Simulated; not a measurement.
**Monolayer IrSO (1H type, a generated structure): simulated STM**

Aim: relax monolayer IrSO (1H type, a generated structure), then simulate its STM images at several biases.

Method: DFT PBE+D3(BJ), scalar-relativistic, plane waves, PAW.

### 1 The structure to begin with

The structure is trigonal, space group P3m1 (No. 156). The conventional cell has a = 2.924 Å, b = 2.924 Å, c = 19.745 Å, α = 90.00°, β = 90.00°, γ = 120.00°. Around Ir (site symmetry 3m) lie 3 O at 2.18 Å and 3 S at 2.18 Å. O (site symmetry 3m) is surrounded by 3 Ir at 2.18 Å. Around S (site symmetry 3m) lie 3 Ir at 2.18 Å.

As a file:

```cif
data_structure
_symmetry_space_group_name_H-M 'P 1'
_symmetry_Int_Tables_number 1
_cell_length_a 2.9237
_cell_length_b 2.9237
_cell_length_c 19.7449
_cell_angle_alpha 90.000
_cell_angle_beta 90.000
_cell_angle_gamma 120.000
_cell_volume 146.17
loop_
_atom_site_label
_atom_site_type_symbol
_atom_site_fract_x
_atom_site_fract_y
_atom_site_fract_z
_atom_site_occupancy
Ir1 Ir 0.00000 0.00000 0.50000 1
O1 O 0.33333 0.66667 0.56951 1
S1 S 0.33333 0.66667 0.43049 1
```

Free-standing sheet.

### 2 Relaxing the sheet and its cell in the plane

Contents of input.yaml:

```yaml
crystal:
  lattice:
    - [2.92374296, 0.0, 0.0]
    - [-1.46187148, 2.53203568, 0.0]
    - [0.0, 0.0, 19.7448737178]
  atoms:
    - { symbol: Ir, position: [0.0, 0.0, 0.5], spin: 1.0 }
    - { symbol: O, position: [0.33333333, 0.66666667, 0.5695085154] }
    - { symbol: S, position: [0.33333333, 0.66666667, 0.4304914846] }
basis:
  ecutwfc: 420.0
  fft_grid_basis: typed
kpoints:
  mp_grid: { grid: [15, 15, 1] }
hamiltonian:
  xc: pbe
  dispersion: d3bj
  pseudopotentials: { kind: paw }
scf:
  occupations: { method: gaussian, width: 0.05 }
output:
  forces: true
  eigenvalues: true
  populations: true
  stress: true
efield:
  axis: 3
  dipole_correction: true
  ramp_width: 0.04
magnetization:
  spin_polarized: true
relax:
  adjacent_minimum: "off"
  f_tol: 0.02
  max_steps: 60
  cell: { fix: [c, alpha, beta], stress_tol: 0.05 }
```

The run is started by

```console
> dft run input.yaml --threads 1 --pin off --max-ram 2211MiB --backend cpu --events-out ev --progress --plain --runs-dir out
```

Standard output:

```text
Warning: RAYON_NUM_THREADS=1 ignored (pool sized by the plan → 1); use --threads N
Engine: dft, aarch64-unknown-linux-gnu
Pseudopotentials: kind: paw
Pseudopotential: Ir, paw, valence charge 17, recommended cutoff 420 eV (normal), Ir.paw
Pseudopotential: O, paw, valence charge 6, recommended cutoff 420 eV (normal), O.paw
Pseudopotential: S, paw, valence charge 6, recommended cutoff 420 eV (normal), S.paw
Functional definition: PBE
  parameter kappa = 0.804
  parameter beta = 0.06672455060314922
  exchange = pbe_x(kappa = kappa, mu = beta*pi^2/3)
  correlation = pbe_c(beta = beta)
Crystal: 3 atoms, lattice volume = 146.172 Å³
Basis set: ecut = 420 eV, 2837 PW (Γ), exchange–correlation on 40×40×270 points (8 copies of the dense FFT grid, shifted against one another)
Bands: 19, of which v1, the nominal top of the filled ones, is band 15 counted from 1 (14 counted from 0)
Symmetry: 6 space group operations
k-points: 27 of 225 (time reversal used)
Non-local potential: Ir, projectors of the file, l = 0: 3, l = 1: 2, l = 2: 2, l = 3: 1
Non-local potential: O, projectors of the file, l = 0: 2, l = 1: 2, l = 2: 1
Non-local potential: S, projectors of the file, l = 0: 2, l = 1: 2, l = 2: 2
PAW form: soft (Blöchl's): semilocal exchange-correlation on the pseudo side does not see the compensation charge
PAW one-centre angular grid: Ir, 590 points (default); XC on 64 Gauss nodes
PAW one-centre angular grid: O, 110 points (default); XC on 64 Gauss nodes
PAW one-centre angular grid: S, 110 points (default); XC on 64 Gauss nodes
Initial density: superposition of atomic densities (neutral atoms: chi_scale 0, normalization atom)
Starting moments: Σ|m| = 1 μB on 1 of 3 sites
Initial wavefunctions: pseudopotential atomic-orbital guess
Functional: x = pbe(κ = 0.804, μ = 0.2195149727645171), c = pbe(β = 0.06672455060314922)
SCF iter   1: F=—  HF=-13403.472567 eV  |F-HF|=—  |Δ(HF+E_count)|=         —  Δρ=3.96e-2 (↑3.96e-2 ↓3.45e-2)  dr2=1.41e1  dr2_m=3.60e-2  M=0.673 μB ∫|m|=0.760 μB  β_m=0.92  ethr=3.10e-3  p=-0.000 e·Å  D=-1.80e-7 V/Å  ΔV_dip=0.00 eV  dr2_dipole=1.72e0  V_vac-E_F(+/−)=6.06/6.06 eV  ⟨swp⟩=10.1  Hψ=7272  notcnv=0
Mixer restart at iter 1: flushing history
efield: sawtooth ramp at fractional position 0.9800 (placed from the atoms, in the widest stretch of the axis that holds none; the zero of the levels goes with the place), width 0.0400; the density the first Hamiltonian is built on has a dipole p = -0.000 e·Å; the dipole correction subtracts the counter field D = -1.80e-7 V/Å, which shifts the + side's vacuum level by +0.00 eV against the − side's; the planar-averaged density in the ramp window peaks in size at 4.8e-6 e/Å³
preconditioner: auto → LDOS  [metal: Δε(μ)=0.019 eV  Ē_g=11.342 eV  σ=0.050 eV  W_gap=0.21  n_scr=12 (ndim 8)  ℏωp=14.1 eV  f_vac=0.697  D(μ)=4.49/eV (n_scr^D=14)]
spin=Collinear: LDOS preconditioning applied to the charge; magnetization (m = ρ↑ − ρ↓) channel mixes plain (no charge-response kernel on spin).
SCF iter   2: F=—  HF=-13402.685554 eV  |F-HF|=—  |Δ(HF+E_count)|=   7.87e-1  Δρ=2.94e-2 (↑2.94e-2 ↓2.76e-2)  dr2=9.91e0  dr2_m=2.22e-3  M=0.658 μB ∫|m|=0.717 μB  β_m=0.30  ethr=3.10e-3  p=-0.037 e·Å  D=-4.61e-2 V/Å  ΔV_dip=0.91 eV  dr2_dipole=1.27e0  V_vac-E_F(+/−)=6.33/5.42 eV  ⟨swp⟩=2.9  Hψ=2129  notcnv=0  defer=15  κ⁻¹=1.0e0(r=1)
SCF iter   3: F=—  HF=-13401.386346 eV  |F-HF|=—  |Δ(HF+E_count)|=    1.30e0  Δρ=1.77e-2 (↑1.77e-2 ↓1.71e-2)  dr2=1.04e0  dr2_m=9.48e-2  M=0.688 μB ∫|m|=0.736 μB  β_m=0.30  ethr=3.10e-3  p=-0.147 e·Å  D=-1.82e-1 V/Å  ΔV_dip=3.59 eV  dr2_dipole=2.41e-2  V_vac-E_F(+/−)=7.20/3.62 eV  ⟨swp⟩=4.6  Hψ=2825  notcnv=0  defer=15  κ⁻¹=1.4e-2(r=2)
SCF iter   4: F=—  HF=-13401.447092 eV  |F-HF|=—  |Δ(HF+E_count)|=   6.07e-2  Δρ=9.85e-3 (↑9.85e-3 ↓8.10e-3)  dr2=7.13e-1  dr2_m=1.62e-2  M=0.658 μB ∫|m|=0.687 μB  β_m=0.62  ethr=3.10e-3  p=-0.129 e·Å  D=-1.59e-1 V/Å  ΔV_dip=3.15 eV  dr2_dipole=9.13e-2  V_vac-E_F(+/−)=7.39/4.25 eV  ⟨swp⟩=3.1  Hψ=2208  notcnv=0  defer=8  κ⁻¹=2.7e-3(r=3)
SCF iter   5: F=—  HF=-13401.450228 eV  |F-HF|=—  |Δ(HF+E_count)|=   3.14e-3  Δρ=6.65e-3 (↑4.58e-3 ↓6.65e-3)  dr2=2.16e-1  dr2_m=1.11e-2  M=0.672 μB ∫|m|=0.698 μB  β_m=1.00  ethr=2.46e-3  p=-0.160 e·Å  D=-1.98e-1 V/Å  ΔV_dip=3.92 eV  dr2_dipole=2.80e-2  V_vac-E_F(+/−)=7.66/3.75 eV  ⟨swp⟩=2.2  Hψ=1413  notcnv=0  defer=8  κ⁻¹=1.3e-3(r=4)
SCF iter   6: F=—  HF=-13401.481821 eV  |F-HF|=—  |Δ(HF+E_count)|=         —  Δρ=1.69e-3 (↑1.69e-3 ↓1.59e-3)  dr2=4.05e-3  dr2_m=2.50e-3  M=0.621 μB ∫|m|=0.642 μB  β_m=1.00  ethr=7.46e-4  p=-0.146 e·Å  D=-1.81e-1 V/Å  ΔV_dip=3.57 eV  dr2_dipole=7.18e-4  V_vac-E_F(+/−)=7.55/3.98 eV  ⟨swp⟩=2.8  Hψ=1962  notcnv=0  defer=8  κ⁻¹=1.3e-3(r=4)
SCF iter   7: F=—  HF=-13401.484020 eV  |F-HF|=—  |Δ(HF+E_count)|=   2.20e-3  Δρ=6.93e-4 (↑6.55e-4 ↓6.93e-4)  dr2=2.76e-3  dr2_m=1.27e-4  M=0.609 μB ∫|m|=0.633 μB  β_m=1.00  ethr=1.40e-5  p=-0.146 e·Å  D=-1.81e-1 V/Å  ΔV_dip=3.58 eV  dr2_dipole=5.26e-4  V_vac-E_F(+/−)=7.56/3.98 eV  ⟨swp⟩=2.6  Hψ=2014  notcnv=0  defer=8  κ⁻¹=1.4e-4(r=5)
SCF iter   8: F=—  HF=-13401.483376 eV  |F-HF|=—  |Δ(HF+E_count)|=   6.44e-4  Δρ=6.05e-4 (↑4.36e-4 ↓6.05e-4)  dr2=1.89e-3  dr2_m=1.30e-4  M=0.609 μB ∫|m|=0.634 μB  β_m=1.00  ethr=9.51e-6  p=-0.146 e·Å  D=-1.81e-1 V/Å  ΔV_dip=3.58 eV  dr2_dipole=3.68e-4  V_vac-E_F(+/−)=7.55/3.97 eV  ⟨swp⟩=2.4  Hψ=1420  notcnv=0  defer=8  κ⁻¹=6.4e-6(r=6)
SCF iter   9: F=—  HF=-13401.483624 eV  |F-HF|=—  |Δ(HF+E_count)|=   2.49e-4  Δρ=4.92e-4 (↑2.54e-4 ↓4.92e-4)  dr2=1.54e-3  dr2_m=7.43e-5  M=0.622 μB ∫|m|=0.646 μB  β_m=1.00  ethr=6.52e-6  p=-0.147 e·Å  D=-1.82e-1 V/Å  ΔV_dip=3.60 eV  dr2_dipole=2.72e-4  V_vac-E_F(+/−)=7.56/3.96 eV  ⟨swp⟩=1.8  Hψ=1145  notcnv=0  defer=9  κ⁻¹=3.3e-6(r=7)
SCF iter  10: F=—  HF=-13401.484159 eV  |F-HF|=—  |Δ(HF+E_count)|=   5.34e-4  Δρ=3.09e-4 (↑1.48e-4 ↓3.09e-4)  dr2=8.29e-4  dr2_m=1.51e-5  M=0.632 μB ∫|m|=0.654 μB  β_m=1.00  ethr=5.32e-6  p=-0.148 e·Å  D=-1.84e-1 V/Å  ΔV_dip=3.63 eV  dr2_dipole=1.43e-4  V_vac-E_F(+/−)=7.57/3.95 eV  ⟨swp⟩=2.2  Hψ=1179  notcnv=0  defer=8  κ⁻¹=9.9e-7(r=8)
SCF iter  11: F=—  HF=-13401.484128 eV  |F-HF|=—  |Δ(HF+E_count)|=   3.08e-5  Δρ=2.05e-4 (↑1.06e-4 ↓2.05e-4)  dr2=3.62e-4  dr2_m=4.26e-6  M=0.633 μB ∫|m|=0.656 μB  β_m=1.00  ethr=2.86e-6  p=-0.149 e·Å  D=-1.84e-1 V/Å  ΔV_dip=3.64 eV  dr2_dipole=6.33e-5  V_vac-E_F(+/−)=7.59/3.94 eV  ⟨swp⟩=1.7  Hψ=1225  notcnv=0  defer=8  κ⁻¹=1.6e-7(r=8)
SCF iter  12: F=—  HF=-13401.484077 eV  |F-HF|=—  |Δ(HF+E_count)|=   5.08e-5  Δρ=1.49e-4 (↑5.16e-5 ↓1.49e-4)  dr2=1.32e-4  dr2_m=4.76e-6  M=0.631 μB ∫|m|=0.654 μB  β_m=1.00  ethr=1.25e-6  p=-0.150 e·Å  D=-1.85e-1 V/Å  ΔV_dip=3.66 eV  dr2_dipole=2.23e-5  V_vac-E_F(+/−)=7.60/3.94 eV  ⟨swp⟩=1.5  Hψ=1149  notcnv=0  defer=8  κ⁻¹=3.3e-7(r=8)
SCF iter  13: F=—  HF=-13401.484076 eV  |F-HF|=—  |Δ(HF+E_count)|=   1.40e-6  Δρ=8.64e-5 (↑4.24e-5 ↓8.64e-5)  dr2=5.56e-5  dr2_m=1.12e-6  M=0.629 μB ∫|m|=0.652 μB  β_m=1.00  ethr=4.57e-7  p=-0.150 e·Å  D=-1.86e-1 V/Å  ΔV_dip=3.66 eV  dr2_dipole=8.55e-6  V_vac-E_F(+/−)=7.60/3.94 eV  ⟨swp⟩=1.4  Hψ=1136  notcnv=0  defer=8  κ⁻¹=4.4e-7(r=8)
SCF iter  14: F=—  HF=-13401.484080 eV  |F-HF|=—  |Δ(HF+E_count)|=   3.82e-6  Δρ=3.21e-5 (↑1.85e-5 ↓3.21e-5)  dr2=6.95e-6  dr2_m=2.08e-7  M=0.626 μB ∫|m|=0.649 μB  β_m=1.00  ethr=1.92e-7  p=-0.150 e·Å  D=-1.86e-1 V/Å  ΔV_dip=3.67 eV  dr2_dipole=8.48e-7  V_vac-E_F(+/−)=7.61/3.94 eV  ⟨swp⟩=2.0  Hψ=1309  notcnv=0  defer=8  κ⁻¹=6.1e-5(r=8)
SCF iter  15: F=—  HF=-13401.484079 eV  |F-HF|=—  |Δ(HF+E_count)|=   3.47e-7  Δρ=1.60e-5 (↑1.47e-5 ↓1.60e-5)  dr2=3.69e-7  dr2_m=2.48e-7  M=0.626 μB ∫|m|=0.649 μB  β_m=1.00  ethr=2.40e-8  p=-0.150 e·Å  D=-1.86e-1 V/Å  ΔV_dip=3.67 eV  dr2_dipole=3.31e-8  V_vac-E_F(+/−)=7.61/3.94 eV  ⟨swp⟩=2.3  Hψ=1578  notcnv=0  defer=8  κ⁻¹=7.4e-5(r=8)
SCF iter  16: F=—  HF=-13401.484078 eV  |F-HF|=—  |Δ(HF+E_count)|=   1.05e-6  Δρ=9.95e-6 (↑9.45e-6 ↓9.95e-6)  dr2=1.52e-7  dr2_m=7.87e-8  M=0.627 μB ∫|m|=0.650 μB  β_m=1.00  ethr=1.27e-9  p=-0.150 e·Å  D=-1.86e-1 V/Å  ΔV_dip=3.67 eV  dr2_dipole=2.31e-8  V_vac-E_F(+/−)=7.61/3.94 eV  ⟨swp⟩=2.3  Hψ=1633  notcnv=0  defer=8  κ⁻¹=6.2e-5(r=8)
SCF iter  17: F=—  HF=-13401.484079 eV  |F-HF|=—  |Δ(HF+E_count)|=   7.82e-7  Δρ=6.10e-6 (↑6.10e-6 ↓5.87e-6)  dr2=5.53e-8  dr2_m=1.95e-8  M=0.627 μB ∫|m|=0.650 μB  β_m=1.00  ethr=5.23e-10  p=-0.150 e·Å  D=-1.86e-1 V/Å  ΔV_dip=3.67 eV  dr2_dipole=3.45e-9  V_vac-E_F(+/−)=7.61/3.94 eV  ⟨swp⟩=2.0  Hψ=1607  notcnv=0  defer=8  κ⁻¹=2.1e-5(r=8)
SCF iter  18: F=—  HF=-13401.484080 eV  |F-HF|=—  |Δ(HF+E_count)|=   1.10e-6  Δρ=2.63e-6 (↑2.63e-6 ↓2.59e-6)  dr2=1.14e-8  dr2_m=6.87e-10  M=0.628 μB ∫|m|=0.650 μB  β_m=1.00  ethr=1.91e-10  p=-0.150 e·Å  D=-1.86e-1 V/Å  ΔV_dip=3.67 eV  dr2_dipole=2.89e-10  V_vac-E_F(+/−)=7.61/3.94 eV  ⟨swp⟩=3.3  Hψ=2387  notcnv=0  defer=8  κ⁻¹=6.4e-6(r=8)
SCF iter  19: F=—  HF=-13401.484080 eV  |F-HF|=—  |Δ(HF+E_count)|=   3.22e-8  Δρ=1.52e-6 (↑9.83e-7 ↓1.52e-6)  dr2=7.60e-9  dr2_m=1.34e-9  M=0.628 μB ∫|m|=0.651 μB  β_m=1.00  ethr=3.94e-11  p=-0.150 e·Å  D=-1.86e-1 V/Å  ΔV_dip=3.67 eV  dr2_dipole=5.75e-10  V_vac-E_F(+/−)=7.61/3.94 eV  ⟨swp⟩=6.4  Hψ=5072  notcnv=0  κ⁻¹=3.4e-6(r=8)
SCF iter  20: F=-13401.484080 eV  HF=-13401.484080 eV  |F-HF|=2.27e-8  |Δ(HF+E_count)|=   3.76e-8  Δρ=7.63e-7 (↑6.60e-7 ↓7.63e-7)  dr2=1.99e-9  dr2_m=3.51e-10  M=0.628 μB ∫|m|=0.651 μB  ethr=2.62e-11  p=-0.150 e·Å  D=-1.86e-1 V/Å  ΔV_dip=3.67 eV  dr2_dipole=4.81e-11  V_vac-E_F(+/−)=7.61/3.94 eV  ⟨swp⟩=4.8  Hψ=2896  notcnv=0
SCF 1 converged in 20 iterations: F = -13401.484080 eV  dr2 = 1.99e-9
relax step   1: F+E_penalty+E_count = -13401.48408018 eV  Δ(F+E_penalty+E_count) = +0.000e0 eV  max|allowed force component| = 2.437e0 eV/Å  Δτ_max = 0.0000 Å  P = +8.133 GPa  Ω = 146.172 Å³  fix = [c, alpha, beta]  reactions: c +3.986 GPa  (20 SCF iters, dr2 threshold 1.00e-7 eV, accepted)
[... from here on, the SCF cycles and remarks between the steps are left out ...]
relax step   2: F+E_penalty+E_count = -13402.10911656 eV  Δ(F+E_penalty+E_count) = -6.250e-1 eV  max|allowed force component| = 3.295e-1 eV/Å  Δτ_max = 0.0311 Å  P = +2.047 GPa  Ω = 160.957 Å³  energy of the carried Pulay correction = -8.240e-3 eV  fix = [c, alpha, beta]  reactions: c -0.578 GPa  (13 SCF iters, dr2 threshold 3.00e-7 eV, accepted)
relax step   3: F+E_penalty+E_count = -13402.23917621 eV  Δ(F+E_penalty+E_count) = -1.301e-1 eV  max|allowed force component| = 5.354e-1 eV/Å  Δτ_max = 0.0943 Å  P = +0.008 GPa  Ω = 176.008 Å³  energy of the carried Pulay correction = -1.586e-2 eV  fix = [c, alpha, beta]  reactions: c +0.504 GPa  (11 SCF iters, dr2 threshold 3.00e-7 eV, accepted)
relax step   4: F+E_penalty+E_count = -13402.25396654 eV  Δ(F+E_penalty+E_count) = -1.479e-2 eV  max|allowed force component| = 1.883e-1 eV/Å  Δτ_max = 0.0294 Å  P = +0.043 GPa  Ω = 173.757 Å³  energy of the carried Pulay correction = -1.476e-2 eV  fix = [c, alpha, beta]  reactions: c -0.097 GPa  (10 SCF iters, dr2 threshold 3.00e-7 eV, accepted)
relax step   5: F+E_penalty+E_count = -13402.25458388 eV  Δ(F+E_penalty+E_count) = -6.173e-4 eV  max|allowed force component| = 5.579e-2 eV/Å  Δτ_max = 0.0097 Å  P = -0.126 GPa  Ω = 174.610 Å³  energy of the carried Pulay correction = -1.518e-2 eV  fix = [c, alpha, beta]  reactions: c -0.186 GPa  (8 SCF iters, dr2 threshold 3.00e-7 eV, accepted)
relax step   6: F+E_penalty+E_count = -13402.25501869 eV  Δ(F+E_penalty+E_count) = -4.348e-4 eV  max|allowed force component| = 9.463e-3 eV/Å  Δτ_max = 0.0027 Å  P = -0.017 GPa  Ω = 174.109 Å³  energy of the carried Pulay correction = -1.493e-2 eV  fix = [c, alpha, beta]  reactions: c -0.139 GPa  (7 SCF iters, dr2 threshold 1.95e-7 eV, accepted)
relax step   7: F+E_penalty+E_count = -13402.30151539 eV  Δ(F+E_penalty+E_count) = -4.650e-2 eV  max|allowed force component| = 1.292e-2 eV/Å  Δτ_max = 0.0000 Å  P = +0.351 GPa  Ω = 174.109 Å³  fix = [c, alpha, beta]  reactions: c +0.018 GPa  stress off target by 5.17e-1 GPa on what of the cell is left free  SCF on the basis re-selected at this cell (its energy is not comparable with the rows above)  (25 SCF iters)
relax step   8: F+E_penalty+E_count = -13402.30398128 eV  Δ(F+E_penalty+E_count) = -2.466e-3 eV  max|allowed force component| = 4.864e-3 eV/Å  Δτ_max = 0.0065 Å  P = +0.044 GPa  Ω = 175.986 Å³  energy of the carried Pulay correction = -9.412e-4 eV  fix = [c, alpha, beta]  reactions: c -0.008 GPa  (8 SCF iters, dr2 threshold 3.00e-7 eV, accepted)
relax step   9: F+E_penalty+E_count = -13402.30389464 eV  Δ(F+E_penalty+E_count) = +8.665e-5 eV  max|allowed force component| = 9.837e-4 eV/Å  Δτ_max = 0.0013 Å  P = +0.002 GPa  Ω = 176.295 Å³  energy of the carried Pulay correction = -1.105e-3 eV  fix = [c, alpha, beta]  reactions: c -0.001 GPa  (8 SCF iters, dr2 threshold 1.22e-8 eV, accepted)
relax step  10: F+E_penalty+E_count = -13402.30496395 eV  Δ(F+E_penalty+E_count) = -1.069e-3 eV  max|allowed force component| = 1.030e-3 eV/Å  Δτ_max = 0.0000 Å  P = +0.002 GPa  Ω = 176.295 Å³  fix = [c, alpha, beta]  reactions: c -0.005 GPa  stress off target by 5.28e-3 GPa on what of the cell is left free  SCF on the basis re-selected at this cell (its energy is not comparable with the rows above)  (19 SCF iters)
basis re-selected at this cell: Δ(F+E_penalty+E_count) = -1.069e-3 eV, ΔP = -0.000 GPa vs the last step (what re-selecting the basis moved, of the pressure what is left beyond the Pulay correction that the steps carried, after the strain that the cell walked since its last selection, with what the two solves' SCF thresholds leave and, on support functions, any second-order correction that the steps lacked; it is no measure of the basis error at this ecutwfc). This SCF's stress stands 5.28e-3 GPa from its target on what of the cell is left free (relax.cell.stress_tol is 5.00e-2 GPa) and its largest allowed force component is 1.03e-3 eV/Å (relax.f_tol is 2.00e-2 eV/Å): within both
SCF converged after 19 iterations
Stability not checked: this state was not tested for a lower state beside it, because the mixer in use, unlike msr1, does not test its closes by its own steps (another_mixer; see scf.mixing.algorithm and scf.lower_state_search)
Magnetization: 1.0000 μB (15.0000 up, 14.0000 down)
Absolute magnetization: 1.1126 μB (∫|ρ↑−ρ↓|, with the PAW one-centre terms)
Spin contamination: 0.0154 ħ² per cell (⟨S²⟩ above its minimum at these occupations)
Per-site moments (μB) at R_I (Å): [(0.3913477115041861, 0.9251725413549682), (0.5088110609618778, 0.9251725413549682), (-0.02022154877355589, 0.9346847898599485)]
Free energy (F): -13402.304964 eV
Harris-Foulkes:  -13402.304964 eV  (|F-HF|=8.49e-10)
Internal energy: -13402.301178 eV  (E = F + TS)
E sigma→0 (E₀):  -13402.303071 eV
Entropy (-TS):   -0.003786 eV (-1.262 meV/atom)
Fermi energy:    -1.238726 eV
Dipole field:    D = -0.143222 V/Å  (p = -0.139537 e·Å, saw-weighted, corrected)
Work function:   Φ+ = 7.1098 eV   Φ− = 4.2820 eV
Levels:          The Fermi level and band energies are counted from a zero that moves with the ramp; work functions are not
--- Per-component energies (eV) ---
  E_band       = -657.290071
  E_kinetic    = 901.337285
  E_local      = -21484.534444  (includes V_loc(G=0)·N_el)
  E_nonlocal   = 150.544200
  E_hartree    = 10262.745815
  E_xc         = -436.439435
  E_vxc        = -478.381147  (∫ρ·V_xc dr)
  E_paw        = -9981.082665  (= ΣΔE_a)
  E_vpaw       = -271.791062  (= ΣTr[D̂ρ^β])
  E_aug_tail   = 0.002390  (compensation charges beyond the density's cutoff)
  E_efield     = 0.009992  (sawtooth field / dipole correction)
  E_vefield    = 0.041268  (∫n·V_field dr)
  E_ewald      = 7185.729768
  E_disp       = -0.614084  (pairwise vdW)
  E_smearing   = -0.003786  (= −TS)
  E_closure    = 0.000000  (closes the sum)
  Σ components = -13402.304964   (vs F -13402.304964, Δ=0.00e0)
--- Forces (eV/Å), atoms counted from 1 ---
  atom   1  Ir     0.00000000     0.00000000    -0.00030200
  atom   2  O      0.00000000     0.00000000    -0.00072819
  atom   3  S      0.00000000    -0.00000000     0.00102984
  max |Σ_I F_I| component: 3.52e-7 eV/Å
--- Stress (GPa, compression-positive) ---
        0.005275      -0.000000      -0.000000
        0.000000       0.005275      -0.000000
       -0.000000      -0.000000      -0.004767
  P = ⅓ Tr σ = 0.0019 GPa (0.019 kbar)
--- Band table (eV; the first three rows and the last of 54) ---
  k-point 0 ↑: bands = ["-94.4420", "-51.4231", "-51.3133", "-51.3133", "-20.0081", "-16.7813", "-8.7363", "-7.2419", "-7.2419", "-5.8658", "-5.8658", "-3.6921", "-2.9353", "-1.8279", "-1.8279", "0.2890", "0.2890", "1.4394", "2.8076"]
  k-point 1 ↑: bands = ["-94.4419", "-51.4224", "-51.3180", "-51.3145", "-19.9834", "-16.7479", "-8.6724", "-7.3409", "-7.1864", "-5.9248", "-5.9243", "-3.6434", "-3.0449", "-1.8442", "-1.7918", "0.1305", "0.2739", "1.6758", "2.9050"]
  k-point 2 ↑: bands = ["-94.4414", "-51.4204", "-51.3312", "-51.3177", "-19.9149", "-16.6486", "-8.5064", "-7.5819", "-7.0367", "-6.0718", "-6.0656", "-3.5723", "-3.3300", "-1.8558", "-1.7242", "-0.1976", "0.2533", "2.2594", "3.2048"]
  k-point 26 ↓: bands = ["-94.1839", "-51.1792", "-51.0384", "-51.0259", "-18.6028", "-15.5362", "-8.7314", "-7.9418", "-6.5532", "-6.0572", "-4.5691", "-4.3036", "-3.9524", "-3.2562", "-0.6292", "0.5736", "0.6381", "4.8432", "5.1852"]
--- Relaxed structure (8 steps of the walk, 8 accepted, 2 SCFs on fresh bases) ---
  F+E_penalty+E_count = -13402.30496395 eV   max|allowed force component| = 1.030e-3 eV/Å   (the final SCF, on the basis selected at the relaxed cell)
  cell:  # Å, volume = 176.2954 Å³
    - [3.210909162780338, 2.7503170418573706e-65, 2.0660680854667688e-81]
    - [-1.605454581390169, 2.780728904211996, 2.683313264749056e-81]
    - [1.3952749601403456e-80, 2.8980163626292705e-80, 19.7448737178]
  atoms:
    - { symbol: Ir, position: [-3.6665435197090964e-17, -2.4671622953265837e-17, 0.5006842116501674] }
    - { symbol: O, position: [0.33333333333333337, 0.6666666666666666, 0.5646206554846297] }
    - { symbol: S, position: [0.33333333333333337, 0.6666666666666666, 0.4346951328652027] }
--- Löwdin populations: 3 sites ---
  site symbol       q [e]    m [muB]
     0     Ir     16.1330     0.4510
     1      O      6.6387     0.5862
     2      S      5.9587    -0.0510
  spilling = 0.009299 (of n_electrons = 29.000000)
```

Run time: 5.1 min. Hardware: 1 thread of Arm Neoverse V1, shared host; peak memory 0.56 GiB.

The steps of the relaxation:

| step | E - E(step 1) (eV/cell) | largest force component (eV/Å) |
| --- | --- | --- |
| 1 | 0.0000 | 2.4374 |
| 2 | -0.6250 | 0.3295 |
| 3 | -0.7551 | 0.5353 |
| 4 | -0.7699 | 0.1883 |
| 5 | -0.7705 | 0.0558 |
| 6 | -0.7709 | 0.0095 |
| 7 | -0.8174 | 0.0129 |
| 8 | -0.8199 | 0.0049 |
| 9 | -0.8198 | 0.0010 |
| 10 | -0.8209 | 0.0010 |

Step 1 is the start. Steps 7, 10 each repeat the geometry before them on a plane-wave basis chosen anew, so the energy can jump there without any move.


|  | before | after | change |
| --- | --- | --- | --- |
| a (Å) | 2.924 | 3.211 | +9.8 % |
| b (Å) | 2.924 | 3.211 | +9.8 % |
| γ (°) | 120.00 | 120.00 | +0.0 % |
| thickness between outer atoms (Å) | 2.745 | 2.565 | -6.5 % |

A dipole layer in the vacuum cancels the field that periodic copies would set up if the slab's two faces differ.

Read from this run: work function 7.11 eV (top face), 4.28 eV (bottom face); dipole along +c -0.140 e·Å per cell.

### 3 The cell for the images

Clean surface before relaxation. Layers, bottom to top:

```tsv
plane	atoms per cell	height over the lowest (Å)
1	S	0.00
2	Ir	1.30
3	O	2.57
```

(Continued in part 2 of 3.)
